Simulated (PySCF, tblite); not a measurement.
**C6H5B2F: geometry, infrared bands and NMR shifts**

What infrared bands and NMR shifts should C6H5B2F (`C#CB1C=CBC(F)=C1`) show?

Computed with tblite 0.8.0 and PySCF 2.14.0, with density-fitted response routines of our own, on a single molecule in the gas phase. Atoms count from 0, in the outputs and in this text.

### 1 The molecule as given

14 atoms, charge 0, multiplicity 1; geometry from: force field or distance geometry start.

Bonds of the start (Å): C0–C1 1.22, C1–B2 1.52, B2–C3 1.58, C3–C4 1.34, C4–B5 1.58, B5–C6 1.59, C6–F7 1.36, C6–C8 1.35, C8–B2 1.58, C0–H9 1.05, C3–H10 1.09, C4–H11 1.09, B5–H12 1.18, C8–H13 1.09.

### 2 Geometry optimisation with GFN2-xTB

The job: settings as JSON, then the geometry in Å.

```
{"job": {"kind": "relax", "xc": "GFN2-xTB", "basis": "xTB"}, "charge": 0, "multiplicity": 1}
C      3.441200     0.245800     0.799800
C      2.257600     0.162400     0.517300
B      0.781700     0.038800     0.182000
C      0.083000    -1.359200    -0.016100
C     -1.223400    -1.468300    -0.305500
B     -2.126300    -0.182000    -0.500600
C     -1.431800     1.231300    -0.315500
F     -2.171600     2.358300    -0.459800
C     -0.120800     1.325600    -0.005100
H      4.456000     0.327200     1.045400
H      0.674800    -2.268800     0.112100
H     -1.677100    -2.449000    -0.434200
H     -3.273100    -0.270300    -0.756100
H      0.329000     2.307900     0.114000
```

Command:

```console
OMP_NUM_THREADS=1 python probes_run.py task.json out
```

One launch serves the whole session: the jobs run in the order shown.

Output:

```text
step      E/eV     max force
  0    -610.72661    1.546
  1    -610.72506    3.009
  2    -610.76736    0.567
  3    -610.77875    0.416
  4    -610.79343    0.375
  5    -610.79872    0.139
  6    -610.79962    0.079
  7    -610.80034    0.061
  8    -610.80069    0.063
  9    -610.80114    0.052
 10    -610.80149    0.047
 11    -610.80165    0.026
 12    -610.80172    0.021
 13    -610.80176    0.020
 14    -610.80180    0.014
 15    -610.80182    0.009
```

Step by step: (the energy doesn't fall at every step)

```tsv
step	energy from step 0 (eV)	largest force (eV/Å)
0	0.0000	1.5461
1	0.0016	3.0085
2	-0.0408	0.5675
3	-0.0521	0.4157
4	-0.0668	0.3752
5	-0.0721	0.1385
6	-0.0730	0.0791
7	-0.0737	0.0607
8	-0.0741	0.0631
9	-0.0745	0.0525
10	-0.0749	0.0473
11	-0.0750	0.0263
12	-0.0751	0.0209
13	-0.0751	0.0197
14	-0.0752	0.0144
15	-0.0752	0.0093
```

Close pairs (by a distance rule), those that changed most:

```tsv
bond	before (Å)	after (Å)	change (Å)
C4–B5	1.584	1.550	-0.033
B2–C8	1.583	1.552	-0.030
B5–C6	1.586	1.558	-0.027
C1–B2	1.519	1.503	-0.016
C0–C1	1.220	1.207	-0.013
B2–C3	1.575	1.565	-0.010
B5–H12	1.178	1.169	-0.010
C6–C8	1.351	1.342	-0.008
```

The end geometry stands in the next job.

### 3 Vibrational analysis with GFN2-xTB

The job: settings as JSON, then the geometry in Å.

```
{"job": {"kind": "ir", "xc": "GFN2-xTB", "basis": "xTB"}, "charge": 0, "multiplicity": 1}
C      3.398504     0.245096     0.791839
C      2.226974     0.156261     0.514833
B      0.767499     0.047326     0.173444
C      0.083986    -1.348841    -0.008816
C     -1.224039    -1.447594    -0.312014
B     -2.109146    -0.187339    -0.491589
C     -1.399531     1.187332    -0.305120
F     -2.142527     2.321252    -0.455809
C     -0.098875     1.323483    -0.002399
H      4.419811     0.322811     1.033531
H      0.668585    -2.256176     0.109032
H     -1.655958    -2.437444    -0.428283
H     -3.246927    -0.247148    -0.751631
H      0.310967     2.320509     0.110815
```

Output:

```text
mode    cm-1     km/mol
  1      33.2      0.01
  2      66.5      0.27
  3     104.0      0.22
  4     205.6      1.23
  5     221.2      0.27
  6     329.3      4.66
  7     340.2      8.89
  8     366.0      0.13
  9     402.6      3.33
 10     443.0      4.95
 11     487.6     10.19
 12     577.1      5.77
 13     649.5      0.01
 14     664.6     19.70
 15     701.5     11.43
 16     768.0    107.92
 17     793.5     14.23
 18     837.1     21.36
 19     883.0     90.02
 20     896.7      4.71
 21     986.8      0.08
 22    1034.2    311.21
 23    1116.3     43.22
 24    1126.9     63.19
 25    1157.4      7.34
 26    1238.7     34.70
 27    1278.9     81.35
 28    1348.2     38.70
 29    1572.7    164.33
 30    1610.3     28.96
 31    2185.1    124.68
 32    2669.1    142.35
 33    3004.7     43.87
 34    3023.3     93.72
 35    3047.9     35.75
 36    3357.9      1.00
```

Which atoms move in the most intense modes:

```tsv
cm⁻¹	km/mol	atoms
768	107.9	B5 20 %, H12 19 %, H10 19 %, H11 12 %
883	90.0	H13 68 %, C8 19 %
1034	311.2	C6 30 %, F7 17 %, H13 12 %
1279	81.3	H13 42 %, C6 26 %, B5 12 %
1573	164.3	C4 26 %, C3 25 %, C6 24 %, C8 23 %
2185	124.7	C1 57 %, C0 33 %
2669	142.3	H12 92 %
3023	93.7	H10 61 %, H11 31 %
```

### 4 Shielding tensors: PBE0/pcSseg-1

Same as in step 3 but for these lines:

```diff
@@ -1,2 +1,2 @@
-{"job": {"kind": "ir", "xc": "GFN2-xTB", "basis": "xTB"}, "charge": 0, "multiplicity": 1}
+{"job": {"kind": "nmr", "xc": "PBE0", "basis": "pcSseg-1"}, "charge": 0, "multiplicity": 1}
 C      3.398504     0.245096     0.791839
```

Level: GIAO PBE0/pcSseg-1 NMR shielding, non-relativistic, gas phase.

Output:

```text
coarse grid: 12880 points
cycle   1  E = -380.4751672865  dE =  1.265e+00  |g| = 5.609e-01  |ddm| = 3.596e+00
cycle   2  E = -380.4259540315  dE =  4.921e-02  |g| = 7.483e-01  |ddm| = 9.806e-01
cycle   3  E = -380.5362702344  dE = -1.103e-01  |g| = 1.853e-01  |ddm| = 5.767e-01
cycle   4  E = -380.5443956255  dE = -8.125e-03  |g| = 6.986e-02  |ddm| = 1.796e-01
cycle   5  E = -380.5454692458  dE = -1.074e-03  |g| = 2.337e-02  |ddm| = 5.882e-02
cycle   6  E = -380.5455932528  dE = -1.240e-04  |g| = 4.346e-03  |ddm| = 1.977e-02
cycle   7  E = -380.5455966428  dE = -3.390e-06  |g| = 2.310e-03  |ddm| = 4.740e-03
final grid: 128128 points
cycle   8  E = -380.6035356984  dE = -3.916e-05  |g| = 7.675e-03  |ddm| = 3.877e-02
cycle   9  E = -380.6035218224  dE =  1.388e-05  |g| = 1.080e-02  |ddm| = 1.476e-02
cycle  10  E = -380.6035505737  dE = -2.875e-05  |g| = 1.996e-03  |ddm| = 8.728e-03
cycle  11  E = -380.6035515445  dE = -9.708e-07  |g| = 4.744e-04  |ddm| = 1.653e-03
cycle  12  E = -380.6035515890  dE = -4.441e-08  |g| = 2.224e-04  |ddm| = 4.454e-04
cycle  13  E = -380.6035515988  dE = -9.881e-09  |g| = 7.904e-05  |ddm| = 1.835e-04
cycle  14  E = -380.6035516004  dE = -1.536e-09  |g| = 2.369e-05  |ddm| = 7.537e-05
cycle  15  E = -380.6035516005  dE = -1.259e-10  |g| = 6.019e-06  |ddm| = 2.226e-05
converged SCF energy = -380.6035516005

GIAO shielding tensors (ppm)
atom      isotropic    diamagn.    paramagn.     s11        s22        s33       span
  0 C       51.006     260.999    -209.993     -2.629     22.144    133.504    136.132
  1 C       82.604     255.111    -172.507    -20.660    -12.961    281.433    302.093
  2 B       52.231     191.771    -139.540      4.909     32.067    119.717    114.809
  3 C       21.140     257.030    -235.890   -110.570      5.278    168.712    279.282
  4 C       27.549     255.899    -228.350    -98.931     10.490    171.089    270.020
  5 B       40.735     191.827    -151.092    -13.406     15.730    119.880    133.286
  6 C      -12.725     254.725    -267.450   -130.162     28.962     63.025    193.187
  7 F      224.318     474.359    -250.041    106.042    215.831    351.081    245.039
  8 C       51.511     257.483    -205.972    -55.454     52.318    157.668    213.121
  9 H       27.068      32.987      -5.919     24.787     25.283     31.133      6.347
 10 H       24.325      30.582      -6.257     19.436     24.841     28.697      9.260
 11 H       24.171      29.654      -5.483     20.256     24.731     27.525      7.268
 12 H       25.439      28.626      -3.188     21.637     27.199     27.479      5.842
 13 H       25.175      30.116      -4.941     21.221     24.805     29.498      8.277
```

Run time: 28 s. Hardware: 1 thread of Arm Neoverse V1, shared host; peak memory 0.79 GiB.

The references, computed at this level on geometries of the same kind, shield at (ppm): ¹H TMS 31.72, ¹³C TMS 186.9, ¹⁹F CFCl3 170.9, ¹¹B BF3·OEt2 100.1. Their shielding less the atom's gives the shift. The references are single molecules in the gas phase, so shifts against H2O, NH3, PH3, H3PO4 or CFCl3 are not on the usual liquid scales and can be off by tens of ppm.

```tsv
atoms	environment	σ (ppm)	δ (ppm)	δ scaled to CDCl3
C6	fully substituted alkene carbon	-12.7	199.7	192.9
C3	alkene CH	21.1	165.8	159.9
C4	alkene CH	27.5	159.4	153.6
C0	terminal alkyne carbon	51.0	135.9	130.7
C8	alkene CH	51.5	135.4	130.2
C1	alkyne carbon	82.6	104.3	99.9
H11	hydrogen on an alkene CH	24.17	7.55	7.22
H10	hydrogen on an alkene CH	24.32	7.39	7.07
H13	hydrogen on an alkene CH	25.17	6.54	6.27
H12	hydrogen on a boron bonded to 2 C, in a 6-membered ring	25.44	6.28	–
H9	hydrogen on a terminal alkyne carbon	27.07	4.65	4.49
B5	boron bonded to 2 C, H, in a 6-membered ring	40.7	59.3	–
B2	boron bonded to 3 C, in a 6-membered ring	52.2	47.8	–
F7	vinylic fluorine	224.3	-53.4	–
```

The scaled column applies a straight-line fit of computed shieldings to shifts measured in CDCl3, and one for carbons that bear F (root-mean-square error 0.16 ppm for H, 1.9 ppm for C).

Charges from the same density, by scheme (e):

```tsv
atoms	Mulliken	IAO	Hirshfeld	ESP fit
C0	-0.22	-0.16	-0.06	-0.23
C1	-0.07	-0.11	-0.10	-0.31
B2	0.64	0.21	0.17	0.63
C3	-0.30	-0.20	-0.08	-0.34
C4	-0.31	-0.24	-0.10	-0.21
B5	0.35	0.13	0.16	0.26
C6	0.11	0.21	0.04	0.28
F7	-0.29	-0.27	-0.09	-0.22
C8	-0.34	-0.28	-0.12	-0.54
```

Mayer bond orders: C0–C1 2.48, C1–B2 1.03, B2–C3 0.93, C3–C4 1.83, C4–B5 1.00, B5–C6 0.98, C6–F7 0.88, C6–C8 1.75, C8–B2 0.96.

Ring of atoms B2, C3, C4, B5, C6, C8: NICS(0) 10.1, NICS(1) 3.8, NICS(1)zz 16.9 ppm (means of both faces).

### 5 Outcome

| quantity | value |
| --- | --- |
| strongest single infrared mode (GFN2-xTB) | 1034 cm⁻¹, 311 km/mol |
| zero-point energy (GFN2-xTB) | 56.5 kcal/mol |
| ¹³C shifts against TMS (PBE0/pcSseg-1) | 199.7, 165.8, 159.4, 135.9, 135.4, 104.3 ppm |
| ¹H shifts against TMS (PBE0/pcSseg-1) | 7.55, 7.39, 6.54, 6.28, 4.65 ppm |
| ¹¹B shifts against BF3·OEt2 (PBE0/pcSseg-1) | 59.3, 47.8 ppm |
| ¹⁹F shifts against CFCl3 (PBE0/pcSseg-1) | -53.4 ppm |

What this shows: Relaxing lowered the energy by 0.075 eV in 15 steps; the close pair that moved most is C4–B5, from 1.584 to 1.550 Å. All 36 modes are real, so the xTB geometry is a minimum. The strongest single mode, at 1034 cm⁻¹, is spread over several atoms, C6, F7, H13 among them. Unscaled tight-binding wavenumbers are off by several per cent, some by more. Its intensities can rank the bands wrongly. At PBE0/pcSseg-1: The largest span, 302 ppm, is at C1, where the paramagnetic term is -173 ppm. NICS(1)zz of 17 ppm above the planar ring from B2 marks a paratropic (antiaromatic) ring current.
